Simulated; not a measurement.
# MnGe: the cost of one run

Computed with an electronic-structure code (DFT r²SCAN, scalar-relativistic, plane waves, PAW (the target; the first runs use scalar-relativistic PBE), unless a step's input says otherwise).

## 1. The system as given

Symmetry: P2_13, No. 198, cubic system. Conventional cell: a = 4.725 Å, b = 4.725 Å, c = 4.725 Å, α = 90.00°, β = 90.00°, γ = 90.00°. Mn (site symmetry 3) is surrounded by 7 Ge at 2.41 to 2.65 Å. Ge (site symmetry 3) has 7 Mn at 2.41 to 2.65 Å as nearest neighbours.

Coordinates:

```
Mn Ge
1.0
     4.72500    0.00000    0.00000
     0.00000    4.72500    0.00000
     0.00000    0.00000    4.72500
Mn Ge
4 4
Direct
  0.63711 0.13711 0.36289
  0.13711 0.36289 0.63711
  0.36289 0.63711 0.13711
  0.86289 0.86289 0.86289
  0.34236 0.84236 0.65764
  0.84236 0.65764 0.34236
  0.65764 0.34236 0.84236
  0.15764 0.15764 0.15764
```

Starting moments: Mn 3.50 μB.

## 2. Full relaxation (PBE, 4×4×4 mesh)

Contents of input.yaml:

```yaml
crystal:
  lattice:
    - [4.72500306, 0.0, 0.0]
    - [0.0, 4.72500306, 0.0]
    - [0.0, 0.0, 4.72500306]
  atoms:
    - { symbol: Mn, position: [0.63711182, 0.13711182, 0.36288818], spin: 3.5 }
    - { symbol: Mn, position: [0.13711182, 0.36288818, 0.63711182], spin: 3.5 }
    - { symbol: Mn, position: [0.36288818, 0.63711182, 0.13711182], spin: 3.5 }
    - { symbol: Mn, position: [0.86288818, 0.86288818, 0.86288818], spin: 3.5 }
    - { symbol: Ge, position: [0.34236337, 0.84236337, 0.65763663] }
    - { symbol: Ge, position: [0.84236337, 0.65763663, 0.34236337] }
    - { symbol: Ge, position: [0.65763663, 0.34236337, 0.84236337] }
    - { symbol: Ge, position: [0.15763663, 0.15763663, 0.15763663] }
basis:
  ecutwfc: 420
  ecutrho_ratio: 4
kpoints:
  mp_grid: { grid: [4, 4, 4] }
hamiltonian:
  xc: pbe
scf:
  occupations: { method: gaussian, width: 0.05 }
output:
  forces: true
  stress: true
  eigenvalues: true
  populations: true
magnetization:
  spin_polarized: true
relax:
  f_tol: 0.03
  max_steps: 60
  cell: { stress_tol: 0.3 }
```

Run with:

```console
dft run input.yaml --threads 4 --pin off --max-ram 10240MiB --backend cpu --events-out ev --progress --plain --runs-dir out
```

**Question.** How long does this run take on 4 threads of Intel Xeon Platinum 8375C at 2.90GHz (Ice Lake), shared host, and how much memory does it need?

About 18 s, with a peak of 0.62 GiB.
